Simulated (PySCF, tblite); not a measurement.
# C₇H₁₃GeN: geometry, infrared bands and NMR shifts

What infrared bands and NMR shifts should C₇H₁₃GeN (`CC#CC1([N](C)[GeH3])CC1`) show?

Computed with tblite 0.8.0 and PySCF 2.14.0, with density-fitted response routines of our own, on a single molecule in the gas phase. Atoms are numbered from 0 throughout.

### 1 The molecule as given

22 atoms, charge 0, multiplicity 1; geometry from: force field or distance geometry start.

Bonds of the start (Å): C0–C1 1.46, C1–C2 1.22, C2–C3 1.48, C3–N4 1.44, N4–C5 1.46, N4–Ge6 1.83, C3–C7 1.51, C7–C8 1.52, C8–C3 1.50, C0–H9 1.13, C0–H10 1.12, C0–H11 1.09, C5–H12 1.11, C5–H13 1.11, C5–H14 1.11, Ge6–H15 1.58, Ge6–H16 1.56, Ge6–H17 1.56, C7–H18 1.10, C7–H19 1.12, C8–H20 1.10, C8–H21 1.10.

### 2 Geometry optimisation with GFN2-xTB

The job: settings as JSON, then the geometry in Å.

```
{"job": {"kind": "relax", "xc": "GFN2-xTB", "basis": "xTB"}, "charge": 0, "multiplicity": 1}
C     -3.477300    -0.756600     0.450400
C     -2.136600    -0.227600     0.237800
C     -1.011100     0.198000     0.065200
C      0.337800     0.751100    -0.198100
N      1.438700    -0.168900    -0.280600
C      1.287000    -1.134300    -1.365000
Ge     1.871400    -1.022800     1.273400
C      0.689300     2.075700     0.436200
C      0.418300     1.983300    -1.052200
H     -4.002000    -0.948300    -0.528900
H     -4.091600     0.023700     0.962700
H     -3.427500    -1.702000     0.995400
H      2.178500    -1.803100    -1.348000
H      1.139000    -0.653400    -2.352000
H      0.434200    -1.799900    -1.097200
H      0.708900    -0.844300     2.330100
H      3.194500    -0.484800     1.893900
H      2.051600    -2.552700     1.043600
H     -0.081000     2.574000     1.044900
H      1.769500     2.261600     0.656600
H      1.266600     1.946700    -1.749700
H     -0.568500     2.304100    -1.419300
```

Command:

```console
> OMP_NUM_THREADS=1 python probes_run.py task.json out
```

This one command runs all jobs of the session in turn.

Standard output:

```text
step      E/eV     max force
  0    -717.26838    1.512
  1    -717.43926    1.733
  2    -717.46542    4.456
  3    -717.61214    0.695
  4    -717.63855    0.497
  5    -717.67291    0.388
  6    -717.68279    0.312
  7    -717.69691    0.285
  8    -717.70790    0.391
  9    -717.71917    0.284
 10    -717.72666    0.186
 11    -717.73227    0.232
 12    -717.73713    0.247
 13    -717.74209    0.187
 14    -717.74650    0.195
 15    -717.74994    0.165
 16    -717.75276    0.143
 17    -717.75571    0.141
 18    -717.75889    0.133
 19    -717.76153    0.111
 20    -717.76336    0.099
 21    -717.76508    0.129
 22    -717.76736    0.141
 23    -717.77026    0.136
 24    -717.77291    0.114
 25    -717.77473    0.075
 26    -717.77619    0.086
 27    -717.77792    0.110
 28    -717.77998    0.119
 29    -717.78175    0.084
 30    -717.78304    0.074
 31    -717.78426    0.082
 32    -717.78576    0.099
 33    -717.78738    0.101
 34    -717.78865    0.067
 35    -717.78946    0.066
 36    -717.79009    0.075
 37    -717.79075    0.076
 38    -717.79137    0.061
 39    -717.79191    0.061
 40    -717.79250    0.070
 41    -717.79324    0.083
 42    -717.79411    0.084
 43    -717.79502    0.064
 44    -717.79592    0.063
 45    -717.79692    0.077
 46    -717.79811    0.090
 47    -717.79936    0.075
 48    -717.80036    0.072
 49    -717.80115    0.063
 50    -717.80188    0.051
 51    -717.80249    0.053
 52    -717.80304    0.047
 53    -717.80362    0.054
 54    -717.80425    0.055
 55    -717.80489    0.056
 56    -717.80546    0.042
 57    -717.80579    0.039
 58    -717.80611    0.038
 59    -717.80648    0.049
 60    -717.80692    0.050
 61    -717.80742    0.046
 62    -717.80793    0.044
 63    -717.80842    0.046
 64    -717.80887    0.048
 65    -717.80934    0.047
 66    -717.80981    0.042
 67    -717.81018    0.036
 68    -717.81044    0.032
 69    -717.81065    0.039
 70    -717.81093    0.036
 71    -717.81139    0.039
 72    -717.81184    0.038
 73    -717.81213    0.035
 74    -717.81233    0.034
 75    -717.81255    0.033
 76    -717.81286    0.044
 77    -717.81327    0.048
 78    -717.81374    0.046
 79    -717.81423    0.050
 80    -717.81476    0.066
 81    -717.81538    0.081
 82    -717.81611    0.079
 83    -717.81686    0.056
 84    -717.81755    0.056
 85    -717.81824    0.056
 86    -717.81904    0.069
 87    -717.82003    0.085
 88    -717.82124    0.100
 89    -717.82208    0.081
 90    -717.82321    0.077
 91    -717.82400    0.055
 92    -717.82551    0.061
 93    -717.82624    0.062
 94    -717.82796    0.078
 95    -717.82927    0.069
 96    -717.83041    0.067
 97    -717.83141    0.084
 98    -717.83227    0.070
 99    -717.83330    0.075
100    -717.83403    0.079
101    -717.83530    0.088
102    -717.83643    0.075
103    -717.83740    0.071
104    -717.83818    0.118
105    -717.83905    0.080
106    -717.83997    0.077
107    -717.84017    0.381
108    -717.84138    0.060
109    -717.84192    0.078
110    -717.84312    0.130
111    -717.84414    0.093
112    -717.84541    0.114
113    -717.84665    0.098
114    -717.84744    0.125
115    -717.84847    0.096
116    -717.84957    0.073
117    -717.85086    0.085
118    -717.85254    0.085
119    -717.85421    0.077
120    -717.85547    0.070
121    -717.85636    0.072
122    -717.85718    0.069
123    -717.85767    0.037
124    -717.85796    0.033
125    -717.85814    0.027
126    -717.85829    0.037
127    -717.85851    0.034
128    -717.85872    0.042
129    -717.85902    0.038
130    -717.85926    0.033
131    -717.85941    0.027
132    -717.85953    0.026
133    -717.85965    0.029
134    -717.85978    0.027
135    -717.85992    0.026
136    -717.86005    0.024
137    -717.86017    0.026
138    -717.86032    0.034
139    -717.86051    0.036
140    -717.86074    0.037
141    -717.86098    0.032
142    -717.86125    0.042
143    -717.86159    0.052
144    -717.86204    0.052
145    -717.86258    0.059
146    -717.86315    0.046
147    -717.86369    0.054
148    -717.86420    0.064
149    -717.86470    0.056
150    -717.86517    0.041
151    -717.86555    0.040
152    -717.86583    0.043
153    -717.86609    0.041
154    -717.86640    0.038
155    -717.86676    0.039
156    -717.86711    0.034
157    -717.86736    0.028
158    -717.86750    0.029
159    -717.86760    0.024
160    -717.86768    0.021
161    -717.86776    0.025
162    -717.86784    0.024
163    -717.86789    0.015
164    -717.86794    0.012
165    -717.86798    0.021
166    -717.86803    0.024
167    -717.86806    0.016
168    -717.86809    0.012
169    -717.86812    0.011
170    -717.86814    0.014
171    -717.86816    0.013
172    -717.86818    0.013
173    -717.86821    0.011
174    -717.86823    0.011
175    -717.86826    0.014
176    -717.86829    0.013
177    -717.86832    0.011
178    -717.86835    0.012
179    -717.86837    0.009
```

Relaxation path: (not every step is listed)

```
step  energy from step 0 (eV)  largest force (eV/Å)
   0                   0.0000                1.5118
   1                  -0.1709                1.7335
   2                  -0.1970                4.4556
   3                  -0.3438                0.6955
   4                  -0.3702                0.4972
   5                  -0.4045                0.3884
   6                  -0.4144                0.3116
   7                  -0.4285                0.2852
   8                  -0.4395                0.3908
  24                  -0.5045                0.1144
  40                  -0.5241                0.0699
  56                  -0.5371                0.0416
  72                  -0.5435                0.0378
  88                  -0.5529                0.0997
 104                  -0.5698                0.1177
 120                  -0.5871                0.0698
 136                  -0.5917                0.0242
 152                  -0.5974                0.0434
 168                  -0.5997                0.0117
 174                  -0.5999                0.0112
 175                  -0.5999                0.0144
 176                  -0.5999                0.0125
 177                  -0.5999                0.0112
 178                  -0.6000                0.0121
 179                  -0.6000                0.0088
```

Close pairs (by a distance rule), those that changed most:

```
   bond  before (Å)  after (Å)  change (Å)
Ge6–H15       1.581      1.510      -0.071
Ge6–H16       1.557      1.492      -0.065
Ge6–H17       1.558      1.497      -0.061
  C2–C3       1.481      1.436      -0.045
 C7–H19       1.118      1.080      -0.038
  C0–H9       1.127      1.090      -0.037
 C0–H10       1.117      1.090      -0.027
 C5–H12       1.115      1.091      -0.024
```

The next job starts from the end point, and lists it.

### 3 Harmonic vibrations with GFN2-xTB

The job: settings as JSON, then the geometry in Å.

```
{"job": {"kind": "ir", "xc": "GFN2-xTB", "basis": "xTB"}, "charge": 0, "multiplicity": 1}
C     -3.498992    -0.636428     0.478717
C     -2.154643    -0.159224     0.237155
C     -1.051970     0.272886     0.039961
C      0.300336     0.699009    -0.189765
N      1.291650    -0.342438    -0.204516
C      1.137664    -1.239149    -1.334878
Ge     1.889286    -1.036618     1.369754
C      0.716903     2.040123     0.351872
C      0.519244     1.867037    -1.121786
H     -4.009434    -0.818856    -0.467238
H     -4.060963     0.105299     1.046271
H     -3.468107    -1.565129     1.048336
H      1.959354    -1.956160    -1.329448
H      1.175025    -0.667581    -2.265316
H      0.190508    -1.791479    -1.311504
H      0.984763    -2.031443     2.056921
H      2.127376     0.114374     2.288814
H      3.166207    -1.731985     1.013850
H     -0.010682     2.610036     0.910407
H      1.731807     2.128138     0.710878
H      1.400263     1.841663    -1.744387
H     -0.346009     2.317311    -1.584950
```

Standard output:

```text
mode    cm-1     km/mol
  1     -27.6      0.00
  2      37.7      0.04
  3      72.3      0.32
  4     119.1      0.39
  5     130.5      0.79
  6     156.9      0.98
  7     175.3      2.59
  8     203.0      0.93
  9     251.1      2.43
 10     256.6      2.02
 11     280.6      1.17
 12     311.7      4.95
 13     350.4      5.64
 14     447.9     22.07
 15     483.0      5.74
 16     534.2     56.78
 17     536.9     79.77
 18     603.2     75.83
 19     682.6     22.45
 20     767.0    308.74
 21     803.6      3.50
 22     815.6    193.23
 23     853.1    130.58
 24     888.2     17.50
 25     918.3      0.92
 26     949.4     19.64
 27    1009.1      4.93
 28    1024.8      9.06
 29    1028.5      5.31
 30    1057.2      4.45
 31    1060.0      6.45
 32    1072.2     30.23
 33    1108.4     15.93
 34    1145.9     31.99
 35    1150.0      1.41
 36    1175.3     21.75
 37    1285.9     59.19
 38    1347.9      2.55
 39    1392.2      1.10
 40    1413.2      0.20
 41    1416.2      0.91
 42    1458.3      4.67
 43    1458.8      3.96
 44    1463.9      5.60
 45    1474.9      2.80
 46    1505.8      5.08
 47    1903.3    274.56
 48    2012.6    359.05
 49    2080.8    438.94
 50    2394.1      7.75
 51    2894.9     53.47
 52    2964.2     51.72
 53    2984.7     39.22
 54    2996.1     27.59
 55    2999.7     24.38
 56    3007.6     33.72
 57    3075.0     18.46
 58    3084.4     22.74
 59    3089.2      7.14
 60    3107.9     51.50
```

Which atoms move in the most intense modes:

```
cm⁻¹  km/mol                         atoms
 537    79.8   H15 32 %, H16 21 %, N4 13 %
 603    75.8   H16 22 %, H17 18 %, C5 11 %
 767   308.7  H17 43 %, H16 42 %, H15 10 %
 816   193.2  H16 42 %, H17 32 %, H15 21 %
 853   130.6  H15 48 %, H17 30 %, H16 20 %
1903   274.6                      H15 91 %
2013   359.1            H17 70 %, H16 22 %
2081   438.9            H16 73 %, H17 25 %
```

### 4 Nuclear shieldings: PBE0/pcSseg-1

Settings changed since step 3:

```diff
@@ -1,2 +1,2 @@
-{"job": {"kind": "ir", "xc": "GFN2-xTB", "basis": "xTB"}, "charge": 0, "multiplicity": 1}
+{"job": {"kind": "nmr", "xc": "PBE0", "basis": "pcSseg-1"}, "charge": 0, "multiplicity": 1}
 C     -3.498992    -0.636428     0.478717
```

Method: GIAO PBE0/pcSseg-1 NMR shielding, non-relativistic, gas phase.

Standard output:

```text
coarse grid: 80936 points
cycle   1  E = -2405.2077934708  dE =  6.036e-01  |g| = 9.394e-01  |ddm| = 4.710e+00
cycle   2  E = -2405.1902085936  dE =  1.758e-02  |g| = 9.463e-01  |ddm| = 1.325e+00
cycle   3  E = -2405.2926014487  dE = -1.024e-01  |g| = 1.458e-01  |ddm| = 7.613e-01
cycle   4  E = -2405.2952710790  dE = -2.670e-03  |g| = 8.446e-02  |ddm| = 1.971e-01
cycle   5  E = -2405.2967725772  dE = -1.501e-03  |g| = 2.295e-02  |ddm| = 8.865e-02
cycle   6  E = -2405.2968905548  dE = -1.180e-04  |g| = 6.188e-03  |ddm| = 2.352e-02
cycle   7  E = -2405.2968985422  dE = -7.987e-06  |g| = 1.431e-03  |ddm| = 7.717e-03
final grid: 172328 points
cycle   8  E = -2405.2968687908  dE =  2.043e-07  |g| = 1.913e-03  |ddm| = 6.239e-03
cycle   9  E = -2405.2968673246  dE =  1.466e-06  |g| = 3.162e-03  |ddm| = 5.535e-03
cycle  10  E = -2405.2968695516  dE = -2.227e-06  |g| = 5.938e-04  |ddm| = 3.220e-03
cycle  11  E = -2405.2968696345  dE = -8.283e-08  |g| = 9.105e-05  |ddm| = 6.207e-04
cycle  12  E = -2405.2968696363  dE = -1.807e-09  |g| = 1.510e-05  |ddm| = 9.341e-05
cycle  13  E = -2405.2968696363  dE = -3.092e-11  |g| = 4.585e-06  |ddm| = 2.271e-05
converged SCF energy = -2405.2968696363

GIAO shielding tensors (ppm)
atom      isotropic    diamagn.    paramagn.     s11        s22        s33       span
  0 C      182.125     254.174     -72.049    174.234    175.060    197.080     22.846
  1 C      103.346     270.404    -167.058     20.194     29.725    260.119    239.925
  2 C       99.830     258.765    -158.935      5.373     15.477    278.640    273.267
  3 C      150.474     247.271     -96.797    119.227    123.212    208.984     89.757
  4 N      226.801     330.360    -103.559    195.383    208.442    276.577     81.194
  5 C      147.412     245.825     -98.413    125.956    130.120    186.159     60.203
  6 Ge    1470.839    2757.542   -1286.703   1354.898   1384.246   1673.374    318.475
  7 C      164.077     252.853     -88.776    127.473    173.301    191.455     63.983
  8 C      165.048     253.235     -88.187    125.439    174.664    195.041     69.601
  9 H       29.671      28.993       0.679     24.088     27.993     36.932     12.844
 10 H       29.748      28.450       1.298     24.239     27.922     37.083     12.844
 11 H       29.636      30.433      -0.797     24.057     28.427     36.424     12.366
 12 H       29.252      30.709      -1.456     23.611     27.505     36.642     13.031
 13 H       29.149      31.176      -2.028     24.065     27.265     36.116     12.051
 14 H       28.673      31.386      -2.714     24.228     27.061     34.729     10.500
 15 H       27.069      30.217      -3.148     20.023     22.911     38.274     18.251
 16 H       27.470      30.999      -3.529     19.862     24.766     37.782     17.920
 17 H       27.760      30.327      -2.567     20.572     22.981     39.726     19.154
 18 H       30.795      32.098      -1.303     25.481     27.375     39.529     14.048
 19 H       30.806      32.677      -1.871     25.576     28.818     38.024     12.449
 20 H       30.901      32.286      -1.385     25.859     28.078     38.765     12.907
 21 H       30.950      32.079      -1.129     25.332     27.581     39.936     14.603
```

Run time: 4.6 min. Hardware: 1 thread of Intel Xeon at 2.50GHz, shared host; peak memory 1.1 GiB.

Shifts follow as δ = σ(reference) − σ, with reference shieldings (ppm) from runs at the same level and on the same kind of geometry: ¹H TMS 31.72, ¹³C TMS 186.9, ¹⁵N NH3 267.7, ⁷³Ge GeMe4 1331. The references are single molecules in the gas phase, so shifts against H2O, NH3, PH3, H3PO4 or CFCl3 are not on the usual liquid scales and can be off by tens of ppm. Atoms listed in one row are averaged.

```
        atoms                               environment  σ (ppm)  δ (ppm)
           C2                             alkyne carbon     99.8     87.1
           C1                             alkyne carbon    103.3     83.6
           C5                 methyl carbon bonded to N    147.4     39.5
           C3                three-membered-ring carbon    150.5     36.5
       C7, C8                three-membered-ring carbon    164.6     22.4
           C0                 propargylic methyl carbon    182.1      4.8
H15, H16, H17       hydrogen on a germanium bonded to N    27.43     4.28
H12, H13, H14   hydrogen on a methyl carbon bonded to N    29.02     2.69
 H9, H10, H11   hydrogen on a propargylic methyl carbon    29.69     2.03
     H19, H20  hydrogen on a three-membered-ring carbon    30.85     0.86
     H18, H21  hydrogen on a three-membered-ring carbon    30.87     0.84
           N4                nitrogen bonded to 2 C, Ge    226.8     40.9
          Ge6                germanium bonded to N, 3 H     1471     -140
```

The run also stored atomic charges by several schemes (e):

```
 atoms  Mulliken    IAO  Hirshfeld  ESP fit
    C0     -0.18  -0.43      -0.10    -0.57
    C1     -0.38  -0.06      -0.06     0.26
    C2      0.26  -0.10      -0.07    -0.51
    C3     -0.24   0.09       0.05     0.52
    N4     -0.83  -0.46      -0.17    -0.32
    C5     -0.03  -0.30      -0.08    -0.35
   Ge6      0.47   0.61       0.34     0.33
C7, C8     -0.13  -0.28      -0.09    -0.34
```

Mayer bond orders: C0–C1 1.23, C1–C2 2.51, C2–C3 0.95, C3–N4 0.99, N4–C5 0.96, N4–Ge6 0.84, C3–C7 0.95, C7–C8 0.99, C8–C3 0.94.

Ring of atoms C3, C7, C8: NICS(0) -42.5, NICS(1) -8.3, NICS(1)zz -20.5 ppm (means of both faces).

In rings of three or four atoms NICS is ruled by the nearby σ bonds, so it says little on aromaticity.

The fields below are evaluated on a grid from the run's orbitals.

Frontier orbitals at PBE0/pcSseg-1, with the share of their density that lies nearest to each atom:

```
orbital  energy (eV)                                          lies on
   HOMO        -6.36                 N4 59 %; H14, H15 about 7 % each
   LUMO         1.01  H15, H16, H17 about 14 % each; Ge6 13 %; N4 8 %
```

ELF in a plane through or near 5 of the atoms.

Ten even steps from ' ' (0.00) to '@' (1.00):
```
                                                        
                                                        
                                                        
                                                        
                    ..--==::..                          
                    ::##%%++..                          
                    ..**%%++    ..::::                  
                      ..**++--==****++::                
                      ..::--####**%%##==..::==--        
                ==########::@@--::##..##++**##++        
                --%%%%--##====**%%**::@@--::**--        
                ..==##%%%%--  ==####++**++++++::        
          ::****--::--++++::  ..====::--@@@@%%::        
          ##@@@@@@++::::..            ==@@@@@@++        
          **@@@@@@##::......          ..##@@##..        
          ..%%@@@@--....::::                            
              ::::                                      
                                                        
                                                        
                                                        
```
The map spans 13.4 Å across and 10.5 Å up, centred on the molecule. Atoms in the plane (x, y in Å): C0 (3.6, -0.5), C1 (2.2, 0.0), C2 (1.0, 0.3), C3 (-0.4, 0.7), H11 (3.6, -1.5).

On the surface of density 0.002 e/bohr³ the electrostatic potential runs from -0.89 V near N4 to 0.80 V near H15.

### 5 Summary of results

```
                                                               quantity                                  value
                              strongest single infrared mode (GFN2-xTB)                  2081 cm⁻¹, 439 km/mol
                                           zero-point energy (GFN2-xTB)                         107.6 kcal/mol
¹³C shifts against TMS (PBE0/pcSseg-1, means over atoms taken as alike)  87.1, 83.6, 39.5, 36.5, 22.4, 4.8 ppm
 ¹H shifts against TMS (PBE0/pcSseg-1, means over atoms taken as alike)       4.28, 2.69, 2.03, 0.86, 0.84 ppm
                                 ¹⁵N shifts against NH3 (PBE0/pcSseg-1)                               40.9 ppm
                              ⁷³Ge shifts against GeMe4 (PBE0/pcSseg-1)                               -140 ppm
                                  surface potential, least and greatest                     -0.89 V and 0.80 V
```

In words: Relaxing lowered the energy by 0.600 eV in 179 steps; the close pair that moved most is Ge6–H15, from 1.581 to 1.510 Å. The lowest mode is imaginary (28i cm⁻¹), so the xTB geometry is not a minimum. The strongest single mode, at 2081 cm⁻¹, moves mainly H16. Unscaled tight-binding wavenumbers are off by several per cent, some by more. Its intensities can rank the bands wrongly. At PBE0/pcSseg-1: Shielding is most anisotropic at Ge6 (span 318 ppm, paramagnetic term -1287 ppm). Spin-orbit coupling is left out, which matters for shieldings and couplings at and beside the heavy atoms.
